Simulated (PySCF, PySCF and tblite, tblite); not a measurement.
# C3H5Cl2FO: conformers and averaged spectra, part 2 of 3

PySCF and tblite. Atoms count from 0.

### 5 GFN2-xTB relaxation, conformer 10

What the job is given:

```
{"job": {"xc": "GFN2-xTB", "basis": "xTB", "kind": "relax"}, "charge": 0, "multiplicity": 1}
O      2.198300    -0.207600    -0.373200
C      0.961000    -0.177600     0.345300
C     -0.151300     0.124600    -0.615100
C     -1.552400     0.198400    -0.010000
F     -2.439900     0.473900    -0.989300
Cl    -1.681000     1.477600     1.222900
Cl    -2.025800    -1.363800     0.720200
H      2.907500    -0.399400     0.265900
H      0.842600    -1.163700     0.827600
H      1.048000     0.579900     1.137900
H      0.051600     1.074500    -1.131800
H     -0.157400    -0.617400    -1.426500
```

What it wrote:

```text
step      E/eV     max force
  0    -730.88738    1.374
  1    -730.92020    0.281
  2    -730.92751    0.245
  3    -730.93647    0.319
  4    -730.93981    0.241
  5    -730.94227    0.117
  6    -730.94399    0.109
  7    -730.94538    0.103
  8    -730.94617    0.069
  9    -730.94668    0.051
 10    -730.94705    0.048
 11    -730.94735    0.058
 12    -730.94757    0.041
 13    -730.94774    0.040
 14    -730.94786    0.030
 15    -730.94786    0.030
 16    -730.94790    0.014
 17    -730.94795    0.018
 18    -730.94798    0.018
 19    -730.94802    0.015
 20    -730.94805    0.016
 21    -730.94810    0.020
 22    -730.94815    0.027
 23    -730.94819    0.025
 24    -730.94823    0.019
 25    -730.94826    0.021
 26    -730.94829    0.014
 27    -730.94831    0.012
 28    -730.94832    0.010
 29    -730.94833    0.010
 30    -730.94833    0.006
 31    -730.94834    0.004
 32    -730.94834    0.002
```

Gain 0.061 eV; displacement 0.04 Å root mean square.

### 6 Shieldings, conformer 1: PBE0/pcSseg-1

What the job is given:

```
{"job": {"xc": "PBE0", "basis": "pcSseg-1", "kind": "nmr", "pop": true}, "charge": 0, "multiplicity": 1}
O     -1.744819     1.015199     0.226358
C     -1.151718    -0.241081     0.383063
C      0.006259    -0.498002    -0.597200
C      1.342549     0.058216    -0.143702
F      2.288289    -0.191906    -1.078863
Cl     1.895801    -0.703322     1.374543
Cl     1.312465     1.830803     0.089121
H     -1.098868     1.703313     0.431146
H     -0.802199    -0.394005     1.412862
H     -1.947347    -0.960652     0.176945
H      0.139788    -1.572203    -0.738257
H     -0.239001    -0.047047    -1.562044
```

What it wrote:

```text
coarse grid: 11784 points
cycle   1  E = -1211.8886875525  dE =  9.458e-01  |g| = 8.951e-01  |ddm| = 3.026e+00
cycle   2  E = -1211.6428349698  dE =  2.459e-01  |g| = 1.476e+00  |ddm| = 1.639e+00
cycle   3  E = -1212.0437391892  dE = -4.009e-01  |g| = 9.340e-02  |ddm| = 1.102e+00
cycle   4  E = -1212.0450821737  dE = -1.343e-03  |g| = 5.542e-02  |ddm| = 1.212e-01
cycle   5  E = -1212.0457508017  dE = -6.686e-04  |g| = 1.153e-02  |ddm| = 4.998e-02
cycle   6  E = -1212.0457737587  dE = -2.296e-05  |g| = 3.043e-03  |ddm| = 1.062e-02
cycle   7  E = -1212.0457755418  dE = -1.783e-06  |g| = 7.439e-04  |ddm| = 2.496e-03
final grid: 106792 points
cycle   8  E = -1212.1012472796  dE = -4.012e-05  |g| = 9.703e-03  |ddm| = 2.361e-02
cycle   9  E = -1212.1012305486  dE =  1.673e-05  |g| = 1.340e-02  |ddm| = 1.499e-02
cycle  10  E = -1212.1012644164  dE = -3.387e-05  |g| = 1.347e-03  |ddm| = 9.254e-03
cycle  11  E = -1212.1012646817  dE = -2.652e-07  |g| = 3.752e-04  |ddm| = 1.210e-03
cycle  12  E = -1212.1012647101  dE = -2.843e-08  |g| = 9.037e-05  |ddm| = 2.918e-04
cycle  13  E = -1212.1012647116  dE = -1.527e-09  |g| = 3.233e-05  |ddm| = 9.088e-05
cycle  14  E = -1212.1012647119  dE = -2.185e-10  |g| = 5.728e-06  |ddm| = 3.204e-05
converged SCF energy = -1212.1012647119

GIAO shielding tensors (ppm)
atom      isotropic    diamagn.    paramagn.     s11        s22        s33       span
  0 O      294.533     387.277     -92.744    271.739    292.937    318.923     47.184
  1 C      123.544     242.404    -118.860     97.534    114.390    158.708     61.175
  2 C      131.190     248.193    -117.003    122.739    126.320    144.512     21.773
  3 C       44.646     242.578    -197.932     35.247     40.124     58.566     23.319
  4 F      217.662     471.184    -253.522    145.266    243.871    263.848    118.582
  5 Cl     534.194    1145.690    -611.496    217.657    397.068    987.858    770.201
  6 Cl     537.765    1146.402    -608.637    242.290    400.501    970.505    728.216
  7 H       29.613      30.987      -1.374     18.795     29.533     40.511     21.716
  8 H       27.373      28.359      -0.986     22.860     27.998     31.261      8.401
  9 H       27.620      27.716      -0.096     22.291     27.553     33.015     10.724
 10 H       29.300      29.257       0.044     25.228     28.606     34.067      8.838
 11 H       29.031      29.012       0.019     26.090     27.421     33.583      7.493
```

Run time: 19 s. Hardware: 1 thread of Intel Xeon at 2.60GHz, shared host; peak memory 0.73 GiB.

Key values: HOMO -8.19 eV, LUMO -0.52 eV; dipole 1.05 D.

### 7 Shieldings, conformer 2: PBE0/pcSseg-1

What the job is given:

```
{"job": {"xc": "PBE0", "basis": "pcSseg-1", "kind": "nmr", "pop": false}, "charge": 0, "multiplicity": 1}
O     -1.553978     1.186095     0.541579
C     -1.251129    -0.105375     0.098171
C      0.040698    -0.172265    -0.740268
C      1.297905    -0.133065     0.107663
F      1.324654     0.970584     0.894280
Cl     2.758070    -0.082608    -0.919732
Cl     1.414777    -1.546888     1.190687
H     -0.870195     1.493553     1.148298
H     -1.185338    -0.812755     0.935418
H     -2.090436    -0.396107    -0.537645
H      0.056101    -1.088200    -1.328892
H      0.060070     0.686346    -1.415587
```

What it wrote:

```text
coarse grid: 11784 points
cycle   1  E = -1211.8896584020  dE =  9.345e-01  |g| = 8.864e-01  |ddm| = 3.040e+00
cycle   2  E = -1211.6557509868  dE =  2.339e-01  |g| = 1.444e+00  |ddm| = 1.609e+00
cycle   3  E = -1212.0426638650  dE = -3.869e-01  |g| = 9.576e-02  |ddm| = 1.076e+00
cycle   4  E = -1212.0440890256  dE = -1.425e-03  |g| = 5.588e-02  |ddm| = 1.250e-01
cycle   5  E = -1212.0447716476  dE = -6.826e-04  |g| = 1.131e-02  |ddm| = 5.152e-02
cycle   6  E = -1212.0447936373  dE = -2.199e-05  |g| = 3.040e-03  |ddm| = 1.044e-02
cycle   7  E = -1212.0447954653  dE = -1.828e-06  |g| = 7.140e-04  |ddm| = 2.539e-03
final grid: 106792 points
cycle   8  E = -1212.1021407726  dE = -4.108e-05  |g| = 9.622e-03  |ddm| = 2.315e-02
cycle   9  E = -1212.1021242715  dE =  1.650e-05  |g| = 1.331e-02  |ddm| = 1.471e-02
cycle  10  E = -1212.1021575138  dE = -3.324e-05  |g| = 1.223e-03  |ddm| = 9.176e-03
cycle  11  E = -1212.1021577321  dE = -2.183e-07  |g| = 3.806e-04  |ddm| = 1.208e-03
cycle  12  E = -1212.1021577632  dE = -3.109e-08  |g| = 9.004e-05  |ddm| = 3.225e-04
cycle  13  E = -1212.1021577648  dE = -1.574e-09  |g| = 3.063e-05  |ddm| = 9.151e-05
cycle  14  E = -1212.1021577650  dE = -2.010e-10  |g| = 5.555e-06  |ddm| = 3.017e-05
converged SCF energy = -1212.1021577650

GIAO shielding tensors (ppm)
atom      isotropic    diamagn.    paramagn.     s11        s22        s33       span
  0 O      292.223     387.631     -95.408    272.605    286.241    317.823     45.218
  1 C      122.363     241.322    -118.959     95.973    113.463    157.653     61.680
  2 C      128.991     249.332    -120.341    115.667    122.225    149.082     33.414
  3 C       45.099     238.915    -193.817     38.589     45.112     51.594     13.005
  4 F      238.499     474.700    -236.201    165.624    265.406    284.467    118.843
  5 Cl     497.797    1144.723    -646.926    193.365    316.444    983.582    790.217
  6 Cl     551.557    1145.543    -593.986    234.787    437.180    982.705    747.917
  7 H       30.523      31.855      -1.332     20.791     30.661     40.116     19.325
  8 H       27.116      28.362      -1.246     22.754     28.084     30.511      7.757
  9 H       27.755      27.710       0.045     22.632     27.695     32.937     10.305
 10 H       29.473      29.492      -0.019     25.607     29.641     33.171      7.564
 11 H       28.830      29.181      -0.351     24.810     28.874     32.807      7.998
```

It took 16 s on 1 thread of Intel Xeon at 2.60GHz, shared host; peak memory 0.75 GiB.

Key values: HOMO -8.17 eV, LUMO -0.42 eV; dipole 1.28 D.

### 8 Shieldings, conformer 3: PBE0/pcSseg-1

What the job is given:

```
{"job": {"xc": "PBE0", "basis": "pcSseg-1", "kind": "nmr", "pop": false}, "charge": 0, "multiplicity": 1}
O     -1.929334     0.529615    -0.454446
C     -1.153830    -0.478521     0.124085
C      0.281536    -0.546014    -0.439548
C      1.244601     0.371955     0.286546
F      1.343760     0.025179     1.590028
Cl     0.735765     2.083535     0.243971
Cl     2.886751     0.258059    -0.415593
H     -1.557298     1.391823    -0.228106
H     -1.114976    -0.380146     1.217374
H     -1.666187    -1.411660    -0.120435
H      0.667182    -1.561358    -0.332396
H      0.263229    -0.283153    -1.497505
```

What it wrote:

```text
coarse grid: 11784 points
cycle   1  E = -1211.8883262541  dE =  9.412e-01  |g| = 8.926e-01  |ddm| = 3.039e+00
cycle   2  E = -1211.6455080679  dE =  2.428e-01  |g| = 1.467e+00  |ddm| = 1.634e+00
cycle   3  E = -1212.0427931936  dE = -3.973e-01  |g| = 9.309e-02  |ddm| = 1.103e+00
cycle   4  E = -1212.0441328817  dE = -1.340e-03  |g| = 5.530e-02  |ddm| = 1.235e-01
cycle   5  E = -1212.0448080938  dE = -6.752e-04  |g| = 1.157e-02  |ddm| = 5.149e-02
cycle   6  E = -1212.0448314592  dE = -2.337e-05  |g| = 2.972e-03  |ddm| = 1.068e-02
cycle   7  E = -1212.0448331616  dE = -1.702e-06  |g| = 7.555e-04  |ddm| = 2.458e-03
final grid: 106792 points
cycle   8  E = -1212.1014396607  dE = -4.391e-05  |g| = 9.916e-03  |ddm| = 2.667e-02
cycle   9  E = -1212.1014227029  dE =  1.696e-05  |g| = 1.364e-02  |ddm| = 1.517e-02
cycle  10  E = -1212.1014577356  dE = -3.503e-05  |g| = 1.326e-03  |ddm| = 9.265e-03
cycle  11  E = -1212.1014579969  dE = -2.612e-07  |g| = 3.953e-04  |ddm| = 1.273e-03
cycle  12  E = -1212.1014580304  dE = -3.354e-08  |g| = 9.225e-05  |ddm| = 3.345e-04
cycle  13  E = -1212.1014580321  dE = -1.644e-09  |g| = 3.377e-05  |ddm| = 9.610e-05
cycle  14  E = -1212.1014580323  dE = -2.278e-10  |g| = 6.052e-06  |ddm| = 3.235e-05
converged SCF energy = -1212.1014580323

GIAO shielding tensors (ppm)
atom      isotropic    diamagn.    paramagn.     s11        s22        s33       span
  0 O      290.762     387.075     -96.313    274.609    281.001    316.676     42.067
  1 C      124.453     241.665    -117.211     97.377    114.707    161.275     63.898
  2 C      129.220     248.981    -119.762    116.477    121.830    149.352     32.874
  3 C       47.328     240.036    -192.708     38.995     47.941     55.049     16.054
  4 F      233.677     473.405    -239.728    152.564    250.276    298.191    145.627
  5 Cl     553.081    1146.333    -593.251    256.930    425.710    976.604    719.674
  6 Cl     496.202    1144.729    -648.527    188.871    312.543    987.192    798.322
  7 H       29.578      31.071      -1.494     18.998     29.579     40.157     21.159
  8 H       27.406      28.663      -1.257     23.035     28.082     31.101      8.067
  9 H       27.756      27.778      -0.022     22.258     27.736     33.274     11.016
 10 H       29.093      29.358      -0.265     24.459     29.656     33.163      8.704
 11 H       29.091      29.127      -0.036     25.713     28.972     32.587      6.873
```

Wall time 16 s (1 thread of Intel Xeon at 2.60GHz, shared host); peak memory 0.7 GiB.

In short: HOMO -8.16 eV, LUMO -0.50 eV; dipole 0.97 D.

### 9 Shieldings, conformer 4: PBE0/pcSseg-1

What the job is given:

```
{"job": {"xc": "PBE0", "basis": "pcSseg-1", "kind": "nmr", "pop": false}, "charge": 0, "multiplicity": 1}
O      2.248223     0.325319     0.380402
C      0.931356     0.670101     0.053738
C     -0.020033    -0.534704     0.184139
C     -1.461377    -0.153320    -0.076172
F     -1.863421     0.828203     0.760314
Cl    -2.547858    -1.547896     0.185656
Cl    -1.697246     0.442135    -1.740199
H      2.584002    -0.310107    -0.262160
H      0.642751     1.445276     0.767115
H      0.868763     1.084501    -0.960880
H      0.263814    -1.320477    -0.518305
H      0.052224    -0.929716     1.200326
```

What it wrote:

```text
coarse grid: 11784 points
cycle   1  E = -1211.8864097179  dE =  9.403e-01  |g| = 8.907e-01  |ddm| = 3.044e+00
cycle   2  E = -1211.6355413244  dE =  2.509e-01  |g| = 1.482e+00  |ddm| = 1.835e+00
cycle   3  E = -1212.0409398754  dE = -4.054e-01  |g| = 9.466e-02  |ddm| = 1.271e+00
cycle   4  E = -1212.0423758411  dE = -1.436e-03  |g| = 5.323e-02  |ddm| = 1.254e-01
cycle   5  E = -1212.0430097240  dE = -6.339e-04  |g| = 1.189e-02  |ddm| = 5.302e-02
cycle   6  E = -1212.0430349946  dE = -2.527e-05  |g| = 2.958e-03  |ddm| = 1.215e-02
cycle   7  E = -1212.0430365923  dE = -1.598e-06  |g| = 7.981e-04  |ddm| = 2.476e-03
final grid: 106792 points
cycle   8  E = -1212.0998651424  dE = -4.008e-05  |g| = 9.891e-03  |ddm| = 2.350e-02
cycle   9  E = -1212.0998475351  dE =  1.761e-05  |g| = 1.378e-02  |ddm| = 1.616e-02
cycle  10  E = -1212.0998827927  dE = -3.526e-05  |g| = 1.343e-03  |ddm| = 1.013e-02
cycle  11  E = -1212.0998830639  dE = -2.712e-07  |g| = 4.024e-04  |ddm| = 1.345e-03
cycle  12  E = -1212.0998830991  dE = -3.521e-08  |g| = 8.984e-05  |ddm| = 3.431e-04
cycle  13  E = -1212.0998831006  dE = -1.568e-09  |g| = 3.125e-05  |ddm| = 9.719e-05
cycle  14  E = -1212.0998831009  dE = -2.101e-10  |g| = 5.893e-06  |ddm| = 3.201e-05
converged SCF energy = -1212.0998831009

GIAO shielding tensors (ppm)
atom      isotropic    diamagn.    paramagn.     s11        s22        s33       span
  0 O      304.845     385.195     -80.350    270.395    294.177    349.963     79.567
  1 C      123.066     241.898    -118.833     91.888    112.203    165.107     73.219
  2 C      129.247     249.549    -120.302    102.663    121.607    163.470     60.807
  3 C       50.485     239.741    -189.256     40.118     49.360     61.977     21.858
  4 F      237.407     473.055    -235.648    156.510    259.276    296.435    139.925
  5 Cl     500.854    1144.629    -643.775    186.418    323.316    992.828    806.410
  6 Cl     546.169    1145.503    -599.334    232.565    426.922    979.022    746.457
  7 H       31.642      30.722       0.921     22.644     29.417     42.865     20.221
  8 H       27.618      28.219      -0.601     22.496     29.807     30.552      8.055
  9 H       27.395      28.698      -1.303     21.616     28.505     32.063     10.448
 10 H       29.469      30.134      -0.664     26.534     29.726     32.148      5.614
 11 H       28.769      29.459      -0.690     24.982     29.425     31.899      6.916
```

Run time: 16 s. Hardware: 1 thread of Intel Xeon at 2.60GHz, shared host; peak memory 0.74 GiB.

In short: HOMO -8.26 eV, LUMO -0.36 eV; dipole 2.01 D.

### 10 Shieldings, conformer 5: PBE0/pcSseg-1

What the job is given:

```
{"job": {"xc": "PBE0", "basis": "pcSseg-1", "kind": "nmr", "pop": false}, "charge": 0, "multiplicity": 1}
O      2.257316    -0.170152     0.356546
C      0.941907     0.271257     0.546083
C     -0.039773    -0.447043    -0.392752
C     -1.478484    -0.017482    -0.197801
F     -2.283664    -0.690520    -1.052794
Cl    -1.699170     1.720672    -0.537016
Cl    -2.058957    -0.357999     1.451068
H      2.552276     0.068968    -0.529535
H      0.700704     0.037832     1.585108
H      0.862604     1.356828     0.401922
H      0.226320    -0.248254    -1.435269
H      0.020121    -1.524793    -0.221587
```

What it wrote:

```text
coarse grid: 11784 points
cycle   1  E = -1211.8866940677  dE =  9.462e-01  |g| = 8.921e-01  |ddm| = 3.033e+00
cycle   2  E = -1211.6390236625  dE =  2.477e-01  |g| = 1.478e+00  |ddm| = 1.767e+00
cycle   3  E = -1212.0413783451  dE = -4.024e-01  |g| = 9.786e-02  |ddm| = 1.207e+00
cycle   4  E = -1212.0429283041  dE = -1.550e-03  |g| = 5.395e-02  |ddm| = 1.249e-01
cycle   5  E = -1212.0435760708  dE = -6.478e-04  |g| = 1.145e-02  |ddm| = 5.079e-02
cycle   6  E = -1212.0435989636  dE = -2.289e-05  |g| = 2.982e-03  |ddm| = 1.113e-02
cycle   7  E = -1212.0436006242  dE = -1.661e-06  |g| = 7.271e-04  |ddm| = 2.448e-03
final grid: 106792 points
cycle   8  E = -1212.0997114120  dE = -4.007e-05  |g| = 9.634e-03  |ddm| = 2.107e-02
cycle   9  E = -1212.0996941105  dE =  1.730e-05  |g| = 1.347e-02  |ddm| = 1.572e-02
cycle  10  E = -1212.0997283212  dE = -3.421e-05  |g| = 1.372e-03  |ddm| = 9.900e-03
cycle  11  E = -1212.0997286026  dE = -2.814e-07  |g| = 3.912e-04  |ddm| = 1.290e-03
cycle  12  E = -1212.0997286348  dE = -3.217e-08  |g| = 8.815e-05  |ddm| = 3.187e-04
cycle  13  E = -1212.0997286363  dE = -1.478e-09  |g| = 3.129e-05  |ddm| = 9.164e-05
cycle  14  E = -1212.0997286365  dE = -2.101e-10  |g| = 5.629e-06  |ddm| = 3.243e-05
converged SCF energy = -1212.0997286365

GIAO shielding tensors (ppm)
atom      isotropic    diamagn.    paramagn.     s11        s22        s33       span
  0 O      306.061     385.017     -78.956    270.280    294.349    353.553     83.272
  1 C      121.268     242.806    -121.538     90.666    110.664    162.473     71.807
  2 C      130.996     248.420    -117.424    109.991    120.984    162.015     52.024
  3 C       49.783     242.814    -193.032     40.328     47.851     61.169     20.842
  4 F      221.785     470.998    -249.213    144.461    252.068    268.826    124.366
  5 Cl     535.285    1145.660    -610.375    218.718    400.934    986.204    767.486
  6 Cl     538.517    1145.419    -606.902    223.679    408.477    983.395    759.716
  7 H       31.617      30.681       0.936     22.400     29.335     43.117     20.717
  8 H       27.498      27.893      -0.395     22.283     28.627     31.586      9.303
  9 H       27.428      28.704      -1.276     21.896     28.311     32.079     10.182
 10 H       29.438      30.120      -0.682     26.356     28.889     33.069      6.713
 11 H       28.912      29.302      -0.390     25.872     28.316     32.548      6.675
```

Wall time 17 s (1 thread of Intel Xeon at 2.60GHz, shared host); peak memory 0.74 GiB.

This run: HOMO -8.32 eV, LUMO -0.36 eV; dipole 1.82 D.

### 11 Shieldings, conformer 6: PBE0/pcSseg-1

What the job is given:

```
{"job": {"xc": "PBE0", "basis": "pcSseg-1", "kind": "nmr", "pop": false}, "charge": 0, "multiplicity": 1}
O     -1.496561     0.568684     1.057429
C     -1.180375     0.169857    -0.244257
C      0.134868    -0.612981    -0.363147
C      1.378074     0.182182     0.000442
F      2.477489    -0.570518    -0.263436
Cl     1.442903     0.603022     1.727598
Cl     1.525055     1.667603    -0.969493
H     -1.547997    -0.203785     1.632311
H     -1.980271    -0.456507    -0.666338
H     -1.119639     1.091898    -0.826378
H      0.111038    -1.493495     0.285174
H      0.256614    -0.946645    -1.395931
```

What it wrote:

```text
coarse grid: 11784 points
cycle   1  E = -1211.8846273500  dE =  9.487e-01  |g| = 8.874e-01  |ddm| = 3.034e+00
cycle   2  E = -1211.6585806892  dE =  2.260e-01  |g| = 1.435e+00  |ddm| = 1.598e+00
cycle   3  E = -1212.0382215326  dE = -3.796e-01  |g| = 9.848e-02  |ddm| = 1.059e+00
cycle   4  E = -1212.0397607353  dE = -1.539e-03  |g| = 5.635e-02  |ddm| = 1.277e-01
cycle   5  E = -1212.0404483782  dE = -6.876e-04  |g| = 1.179e-02  |ddm| = 5.069e-02
cycle   6  E = -1212.0404718175  dE = -2.344e-05  |g| = 3.173e-03  |ddm| = 1.030e-02
cycle   7  E = -1212.0404737829  dE = -1.965e-06  |g| = 7.036e-04  |ddm| = 2.557e-03
final grid: 106792 points
cycle   8  E = -1212.0976304801  dE = -4.213e-05  |g| = 9.472e-03  |ddm| = 2.274e-02
cycle   9  E = -1212.0976143676  dE =  1.611e-05  |g| = 1.313e-02  |ddm| = 1.450e-02
cycle  10  E = -1212.0976468185  dE = -3.245e-05  |g| = 1.256e-03  |ddm| = 8.965e-03
cycle  11  E = -1212.0976470432  dE = -2.247e-07  |g| = 3.794e-04  |ddm| = 1.159e-03
cycle  12  E = -1212.0976470728  dE = -2.961e-08  |g| = 9.032e-05  |ddm| = 3.062e-04
cycle  13  E = -1212.0976470743  dE = -1.522e-09  |g| = 3.222e-05  |ddm| = 9.088e-05
cycle  14  E = -1212.0976470746  dE = -2.265e-10  |g| = 5.470e-06  |ddm| = 3.151e-05
converged SCF energy = -1212.0976470746

GIAO shielding tensors (ppm)
atom      isotropic    diamagn.    paramagn.     s11        s22        s33       span
  0 O      294.245     387.143     -92.897    231.676    281.434    369.626    137.951
  1 C      122.797     240.493    -117.696     96.822    114.121    157.447     60.626
  2 C      131.531     248.709    -117.178    122.091    124.115    148.386     26.295
  3 C       47.109     241.933    -194.824     36.320     42.121     62.885     26.565
  4 F      220.440     471.437    -250.997    146.022    243.797    271.501    125.479
  5 Cl     510.433    1145.624    -635.191    212.588    359.285    959.427    746.839
  6 Cl     557.830    1145.434    -587.604    244.275    441.697    987.518    743.242
  7 H       32.068      31.027       1.042     24.623     28.857     42.725     18.102
  8 H       27.462      27.855      -0.393     21.772     27.136     33.478     11.706
  9 H       27.294      27.423      -0.129     23.188     27.937     30.756      7.569
 10 H       29.371      29.895      -0.525     26.357     27.944     33.810      7.453
 11 H       29.461      29.438       0.023     25.772     28.374     34.237      8.465
```

Run time: 16 s. Hardware: 1 thread of Intel Xeon at 2.60GHz, shared host; peak memory 0.75 GiB.

In short: HOMO -8.08 eV, LUMO -0.15 eV; dipole 3.07 D.

(Part 2 of 3 ends here.)
